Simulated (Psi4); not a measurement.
**TaCl5 (tantalum pentachloride): M06-2X/def2-TZVP (density fitting, core potential)**

What is the vertical ionisation energy of TaCl5 (tantalum pentachloride) at M06-2X/def2-TZVP (density fitting, core potential)? 

Program for the calculation: Psi4 1.11.

1 further run of the same task is left out (it didn't finish).

## Step 1: The system as given

TaCl5: 6 atoms, total charge 0, spin state singlet. As SMILES, `Cl[Ta](Cl)(Cl)(Cl)Cl`. The shape is that of a PBE0-D4/def2-TZVP optimisation.

Bond lengths: Cl1–Ta2 2.274 Å, Ta2–Cl3 2.320 Å, Ta2–Cl4 2.320 Å, Ta2–Cl5 2.274 Å, Ta2–Cl6 2.274 Å. Angles: Cl1–Ta2–Cl3 90.0°, Cl1–Ta2–Cl4 90.0°, Cl1–Ta2–Cl5 120.0°, Cl1–Ta2–Cl6 120.0°, Cl3–Ta2–Cl4 180.0°, Cl3–Ta2–Cl5 90.0°, Cl3–Ta2–Cl6 90.0°, Cl4–Ta2–Cl5 90.0°, Cl4–Ta2–Cl6 90.0°, Cl5–Ta2–Cl6 120.0°.

## Step 2: A single-point energy at M06-2X/def2-TZVP (density fitting, core potential)

Input file job.in:

```
memory 2200 mb

molecule system {
  Cl    -0.945870    -1.732280     1.129070
  Ta    -0.000010     0.000020     0.000000
  Cl     0.088620    -1.299730    -1.919800
  Cl    -0.088890     1.299790     1.919770
  Cl     2.262070     0.225440    -0.048090
  Cl    -1.315920     1.506750    -1.080940
  symmetry c1
}

set puream true
set e_convergence 1e-09
set d_convergence 1e-08
set scf_type df
set dft_radial_points 99
set dft_spherical_points 590

e, wfn = energy("m06-2x/def2-TZVP", return_wfn=True)
oeprop(wfn, "LOWDIN_CHARGES", "QUADRUPOLE", "MULLIKEN_CHARGES")
print_variables()
```

Run with:

```console
$ psi4 -i job.in -o job.out -n 1
```

job.out:

```text
Psi4 1.11 release

   => Loading Basis Set <=

    Name: DEF2-TZVP
    Role: ORBITAL
    Keyword: BASIS

    !!!  WARNING: ECP capability is in beta. Please check occupations closely.  !!!

         ---------------------------------------------------------
                                   SCF
                              RKS Reference
                        1 Threads,   2098 MiB Core
         ---------------------------------------------------------

  ==> Geometry <==

    Molecular point group: c1
    Full point group: C1

    Geometry (in Angstrom), charge = 0, multiplicity = 1:

       Center              X                  Y                   Z               Mass
    ------------   -----------------  -----------------  -----------------  -----------------
         CL          -0.945865897068    -1.732287223019     1.129069017155    34.968852682000
         TA          -0.000005897068     0.000012776981    -0.000000982845   180.947995800000
         CL           0.088624102932    -1.299737223019    -1.919800982845    34.968852682000
         CL          -0.088885897068     1.299782776981     1.919769017155    34.968852682000
         CL           2.262074102932     0.225432776981    -0.048090982845    34.968852682000
         CL          -1.315915897068     1.506742776981    -1.080940982845    34.968852682000

  Running in c1 symmetry.

  Rotational constants: A =      0.03108  B =      0.02603  C =      0.02603 [cm^-1]
  Rotational constants: A =    931.75884  B =    780.35508  C =    780.27821 [MHz]
  Nuclear repulsion =  687.025809757522211

  Charge       = 0
  Multiplicity = 1
  Electrons    = 98
  Nalpha       = 49
  Nbeta        = 49

  ==> Algorithm <==

  SCF Algorithm Type is DF.
  DIIS enabled.
  MOM disabled.
  Fractional occupation disabled.
  Guess Type is SAD.
  Energy threshold   = 1.00e-09
  Density threshold  = 1.00e-08
  Integral threshold = 1.00e-12

  ==> Primary Basis <==

  Basis Set: DEF2-TZVP
    Blend: DEF2-TZVP
    Number of shells: 79
    Number of basis functions: 225
    Number of Cartesian functions: 256
    Spherical Harmonics?: true
    Max angular momentum: 3

  Core potential: DEF2-TZVP
    Number of shells: 4
    Number of ECP primitives: 10
    Number of ECP core electrons: 60
    Max angular momentum: 3

  ==> DFT Potential <==

   => LibXC <=

    Version 7.1.2

   => Composite Functional: M06-2X <=

    Deriv               =              1
    GGA                 =           TRUE
    Meta                =           TRUE

    Exchange Hybrid     =           TRUE
    MP2 Hybrid          =          FALSE

   => Exchange Functionals <=

    1.0000   XC_HYB_MGGA_X_M06_2X

   => Exact (HF) Exchange <=

    0.5400               HF

   => Correlation Functionals <=

    1.0000   XC_MGGA_C_M06_2X

   => LibXC Density Thresholds  <==

    XC_MGGA_C_M06_2X:  1.00E-12
    XC_HYB_MGGA_X_M06_2X:  1.00E-15

   => Molecular Quadrature <=

    Radial Scheme          =       TREUTLER
    Pruning Scheme         =           NONE
    Nuclear Scheme         =       TREUTLER

    Blocking Scheme        =         OCTREE
    BS radius alpha        =              1
    Pruning alpha          =              1
    Radial Points          =             99
    Spherical Points       =            590
    Total Points           =         331068
    Total Blocks           =           2591
    Max Points             =            256
    Max Functions          =            192
    Weights Tolerance      =       1.00E-15

   => Loading Basis Set <=

    Name: (DEF2-TZVP AUX)
    Role: JKFIT
    Keyword: DF_BASIS_SCF

  ==> Integral Setup <==

  DFHelper Memory: AOs need 0.317 GiB; user supplied 0.317 GiB.
  SCF_SUBTYPE=INCORE selected. In-core MEM_DF algorithm will be used.
  Using in-core AOs.

  ==> MemDFJK: Density-Fitted J/K Matrices <==

    J tasked:                   Yes
    K tasked:                   Yes
    wK tasked:                   No
    Memory [MiB]:               324
    Algorithm:                 Core
    Schwarz Cutoff:           1E-12
    Mask sparsity (%):       9.4894
    Fitting Condition:        1E-10

   => Auxiliary Basis Set <=

  Basis Set: (DEF2-TZVP AUX)
    Blend: DEF2-UNIVERSAL-JKFIT
    Number of shells: 235
    Number of basis functions: 867
    Number of Cartesian functions: 1116
    Spherical Harmonics?: true
    Max angular momentum: 6

  Cached 33.3% of DFT collocation blocks in 1.036 [GiB].

  Minimum eigenvalue in the overlap matrix is 4.7002181960E-03.
  Reciprocal condition number of the overlap matrix is 1.0177274230E-03.
    Using symmetric orthogonalization.

  ==> Pre-Iterations <==

  SCF Guess: Superposition of Atomic Densities via on-the-fly atomic UHF (no occupation information).

   -------------------------
    Irrep   Nso     Nmo
   -------------------------
     A        225     225
   -------------------------
    Total     225     225
   -------------------------

  ==> Iterations <==

                           Total Energy        Delta E     RMS |[F,P]|

   @DF-RKS iter SAD: -2357.85590278251175   -2.35786e+03   0.00000e+00
   @DF-RKS iter   1: -2358.00596458427572   -1.50062e-01   3.30975e-03 DIIS/ADIIS
   @DF-RKS iter   2: -2357.15076880549941    8.55196e-01   7.03983e-03 DIIS/ADIIS
   @DF-RKS iter   3: -2358.20740168417933   -1.05663e+00   7.67502e-04 DIIS/ADIIS
   @DF-RKS iter   4: -2358.21844454300208   -1.10429e-02   2.22260e-04 DIIS/ADIIS
   @DF-RKS iter   5: -2358.21990451569673   -1.45997e-03   3.63352e-05 DIIS
   @DF-RKS iter   6: -2358.21995986723141   -5.53515e-05   1.04831e-05 DIIS
   @DF-RKS iter   7: -2358.21996845918920   -8.59196e-06   4.99712e-06 DIIS
   @DF-RKS iter   8: -2358.21996929785519   -8.38666e-07   1.38637e-06 DIIS
   @DF-RKS iter   9: -2358.21996937889253   -8.10373e-08   2.17310e-07 DIIS
   @DF-RKS iter  10: -2358.21996938102939   -2.13686e-09   8.34280e-08 DIIS
   @DF-RKS iter  11: -2358.21996938128086   -2.51475e-10   2.08965e-08 DIIS
   @DF-RKS iter  12: -2358.21996938131133   -3.04681e-11   6.56856e-09 DIIS
  Energy and wave function converged.

  ==> Post-Iterations <==

   Electrons on quadrature grid:
      Ntotal   =   98.0000016133 ; deviation = 1.613e-06

    Orbital Energies [Eh]
    ---------------------

    Doubly Occupied:

       1A   -102.675849     2A   -102.675848     3A   -102.675845
       4A   -102.649650     5A   -102.649644     6A     -9.840235
       7A     -9.840233     8A     -9.840229     9A     -9.814369
      10A     -9.814364    11A     -7.559755    12A     -7.559752
      13A     -7.559750    14A     -7.558372    15A     -7.558370
      16A     -7.558368    17A     -7.557605    18A     -7.557603
      19A     -7.557600    20A     -7.533443    21A     -7.533439
      22A     -7.532393    23A     -7.532392    24A     -7.532390
      25A     -7.532389    26A     -3.008758    27A     -1.712300
      28A     -1.712299    29A     -1.708253    30A     -0.958839
      31A     -0.939683    32A     -0.939678    33A     -0.927254
      34A     -0.911932    35A     -0.515987    36A     -0.506063
      37A     -0.494978    38A     -0.494969    39A     -0.483829
      40A     -0.483819    41A     -0.453577    42A     -0.450749
      43A     -0.450743    44A     -0.423287    45A     -0.401307
      46A     -0.401148    47A     -0.401147    48A     -0.386609
      49A     -0.386599

    Virtual:

      50A     -0.104848    51A     -0.104837    52A     -0.083592
      53A     -0.083583    54A     -0.000937    55A      0.035151
      56A      0.123281    57A      0.123287    58A      0.130926
      59A      0.145087    60A      0.197495    61A      0.213815
      62A      0.213833    63A      0.228023    64A      0.228047
      65A      0.301595    66A      0.312193    67A      0.327965
      68A      0.327973    69A      0.341056    70A      0.341057
      71A      0.347182    72A      0.350426    73A      0.350438
      74A      0.352375    75A      0.366329    76A      0.386399
      77A      0.386406    78A      0.392690    79A      0.392705
      80A      0.401701    81A      0.401710    82A      0.408648
      83A      0.408669    84A      0.445208    85A      0.450689
      86A      0.466817    87A      0.474369    88A      0.474377
      89A      0.487064    90A      0.487071    91A      0.529923
      92A      0.529936    93A      0.542256    94A      0.605510
      95A      0.628488    96A      0.628512    97A      0.665029
      98A      0.665033    99A      0.671360   100A      0.671366
     101A      0.691947   102A      0.692771   103A      0.692817
     104A      0.730307   105A      0.810045   106A      0.869384
     107A      0.869405   108A      0.958671   109A      0.958721
     110A      0.964000   111A      1.018241   112A      1.043099
     113A      1.043117   114A      1.055947   115A      1.090452
     116A      1.118322   117A      1.118353   118A      1.172512
     119A      1.182913   120A      1.182941   121A      1.306654
     122A      1.401514   123A      1.401583   124A      1.634921
     125A      1.738033   126A      1.740704   127A      1.740742
     128A      1.743988   129A      1.744005   130A      1.748232
     131A      1.794844   132A      1.798988   133A      1.799036
     134A      1.804913   135A      1.804973   136A      1.842608
     137A      1.849130   138A      1.849139   139A      1.850278
     140A      1.911619   141A      1.911656   142A      1.915508
     143A      1.915544   144A      1.917410   145A      1.917477
     146A      1.925799   147A      1.926562   148A      1.953280
     149A      1.953304   150A      1.980102   151A      2.060399
     152A      2.071497   153A      2.071521   154A      2.074316
     155A      2.074338   156A      2.079619   157A      2.079647
     158A      2.081262   159A      2.085904   160A      2.089371
     161A      2.089411   162A      2.092969   163A      2.093024
     164A      2.095495   165A      2.095565   166A      2.099691
     167A      2.099697   168A      2.100368   169A      2.103300
     170A      2.109506   171A      2.179460   172A      2.179503
     173A      2.186640   174A      2.223094   175A      2.227611
     176A      2.237688   177A      2.237709   178A      2.237984
     179A      2.238015   180A      2.257369   181A      2.257399
     182A      2.275940   183A      2.275954   184A      2.278829
     185A      2.294355   186A      2.294362   187A      2.297890
     188A      2.326274   189A      2.326293   190A      2.406370
     191A      2.420315   192A      2.420337   193A      2.443959
     194A      2.578333   195A      2.578352   196A      2.745452
     197A      2.941302   198A      2.941355   199A      3.037581
     200A      3.258742   201A     10.770850   202A     10.770859
     203A     10.776480   204A     10.777896   205A     10.777911
     206A     10.787336   207A     10.799106   208A     10.799107
     209A     10.810137   210A     10.810148   211A     10.995442
     212A     11.000652   213A     11.022687   214A     11.022727
     215A     11.041183   216A     24.925639   217A     24.978120
     218A     25.151267   219A     25.151296   220A     25.306317
     221A     40.225236   222A     40.225555   223A     41.788438
     224A     78.372777   225A    677.655253

    Final Occupation by Irrep:
              A
    DOCC [    49 ]
    NA   [    49 ]
    NB   [    49 ]

  @DF-RKS Final Energy: -2358.21996938131133

   => Energetics <=

    Nuclear Repulsion Energy =            687.0258097575222109
    One-Electron Energy =               -4643.2255032605025917
    Two-Electron Energy =                1668.2102048285817091
    DFT Exchange-Correlation Energy =     -70.2304807069125872
    Empirical Dispersion Energy =           0.0000000000000000
    VV10 Nonlocal Energy =                  0.0000000000000000
    Total Energy =                      -2358.2199693813113299

Computation Completed

Properties will be evaluated at   0.000000,   0.000000,   0.000000 [a0]

Properties computed using the SCF density matrix

 Multipole Moments:

 ------------------------------------------------------------------------------------
     Multipole            Electronic (a.u.)      Nuclear  (a.u.)        Total (a.u.)
 ------------------------------------------------------------------------------------

 L = 1.  Multiply by 2.5417464519 to convert [e a0] to [Debye]
 Dipole X            :         -0.0008296            0.0008354            0.0000059
 Dipole Y            :          0.0018088           -0.0018101           -0.0000013
 Dipole Z            :         -0.0000904            0.0001392            0.0000489
 Magnitude           :                                                    0.0000492

 ------------------------------------------------------------------------------------

	total time  =        132 seconds =       2.20 minutes

Properties will be evaluated at   0.000000,   0.000000,   0.000000 [a0]
OEProp: No title given, name of density matrix used for the following properties is 'SCF density'

 Multipole Moments:

 ------------------------------------------------------------------------------------
     Multipole            Electronic (a.u.)      Nuclear  (a.u.)        Total (a.u.)
 ------------------------------------------------------------------------------------

 L = 1.  Multiply by 2.5417464519 to convert [e a0] to [Debye]
 Dipole X            :         -0.0008296            0.0008354            0.0000059
 Dipole Y            :          0.0018088           -0.0018101           -0.0000013
 Dipole Z            :         -0.0000904            0.0001392            0.0000489
 Magnitude           :                                                    0.0000492

 L = 2.  Multiply by 1.3450342976 to convert [e a0^2] to [Debye ang]
 Quadrupole XX       :       -535.2474049          471.0360537          -64.2113512
 Quadrupole XY       :          4.0476248           -3.9466411            0.1009837
 Quadrupole XZ       :          5.9214655           -5.7725424            0.1489231
 Quadrupole YY       :       -593.8836338          528.2008514          -65.6827824
 Quadrupole YZ       :        -86.8759761           84.6942598           -2.1817163
 Quadrupole ZZ       :       -663.3809253          595.9527335          -67.4281918
 Traceless XX        :         62.2565831          -60.6938258            1.5627572
 Traceless YY        :          3.6203542           -3.5290281            0.0913261
 Traceless ZZ        :        -65.8769373           64.2228540           -1.6540833

 ------------------------------------------------------------------------------------
  Mulliken Charges: (a.u.)
   Center  Symbol    Alpha    Beta     Spin     Total
       1    CL     8.59805  8.59805  0.00000 -0.19609
       2    TA     5.94093  5.94093  0.00000  1.11815
       3    CL     8.63247  8.63247  0.00000 -0.26494
       4    CL     8.63247  8.63247  0.00000 -0.26493
       5    CL     8.59803  8.59803  0.00000 -0.19607
       6    CL     8.59806  8.59806  0.00000 -0.19612

   Total alpha = 49.00000, Total beta = 49.00000, Total charge = -0.00000

  Lowdin Charges: (a.u.)
   Center  Symbol    Alpha    Beta     Spin     Total
       1    CL     8.42897  8.42897  0.00000  0.14206
       2    TA     6.76783  6.76783  0.00000 -0.53565
       3    CL     8.47264  8.47264  0.00000  0.05472
       4    CL     8.47264  8.47264  0.00000  0.05472
       5    CL     8.42895  8.42895  0.00000  0.14210
       6    CL     8.42898  8.42898  0.00000  0.14205

  Total alpha = 49.00000, Total beta = 49.00000, Total charge = -0.00000

  Variable Map:
  ----------------------------------------------------------------------------
  "CURRENT ENERGY"              =>   -2358.219969381311
  "CURRENT REFERENCE ENERGY"    =>   -2358.219969381311
  "DD SOLVATION ENERGY"         =>       0.000000000000
  "DFT FUNCTIONAL TOTAL ENERGY" =>   -2358.219969381311
  "DFT TOTAL ENERGY"            =>   -2358.219969381311
  "DFT VV10 ENERGY"             =>       0.000000000000
  "DFT XC ENERGY"               =>     -70.230480706913
  "GRID ELECTRONS ALPHA"        =>      49.000000806659
  "GRID ELECTRONS BETA"         =>      49.000000806659
  "GRID ELECTRONS TOTAL"        =>      98.000001613318
  "NUCLEAR REPULSION ENERGY"    =>     687.025809757522
  "ONE-ELECTRON ENERGY"         =>   -4643.225503260503
  "PCM POLARIZATION ENERGY"     =>       0.000000000000
  "PE ENERGY"                   =>       0.000000000000
  "SCF ITERATION ENERGY"        =>   -2358.219969381311
  "SCF ITERATIONS"              =>      12.000000000000
  "SCF TOTAL ENERGY"            =>   -2358.219969381311
  "TWO-ELECTRON ENERGY"         =>    1668.210204828582
  "XC GRID RADIAL POINTS"       =>      99.000000000000
  "XC GRID SPHERICAL POINTS"    =>     590.000000000000
  "XC GRID TOTAL POINTS"        =>  331068.000000000000

  Array Variable Map:
  ----------------------------------------------------------------------------
  "CURRENT DIPOLE"              =>       0.000005863774 ... 0.000048869285 1 by 3
  "DIPOLE"                      =>       0.000005863774 ... 0.000048869285 1 by 3
  "QUADRUPOLE"                  =>     -64.211351218437 ... -67.428191768361 1 by 6
  "SCF DIPOLE"                  =>       0.000005863774 ... 0.000048869285 1 by 3
  "SCF TOTAL ENERGIES"          =>   -2357.855902782512 ... -2358.219969381311 1 by 13

    Psi4 run time: 0:02:12.35
```

Wall time 2.2 min (1 thread of Intel Xeon Platinum 8259CL at 2.50GHz (Skylake/Cascade Lake), shared host); peak memory 1.6 GiB.

(Continued in part 2 of 2.)
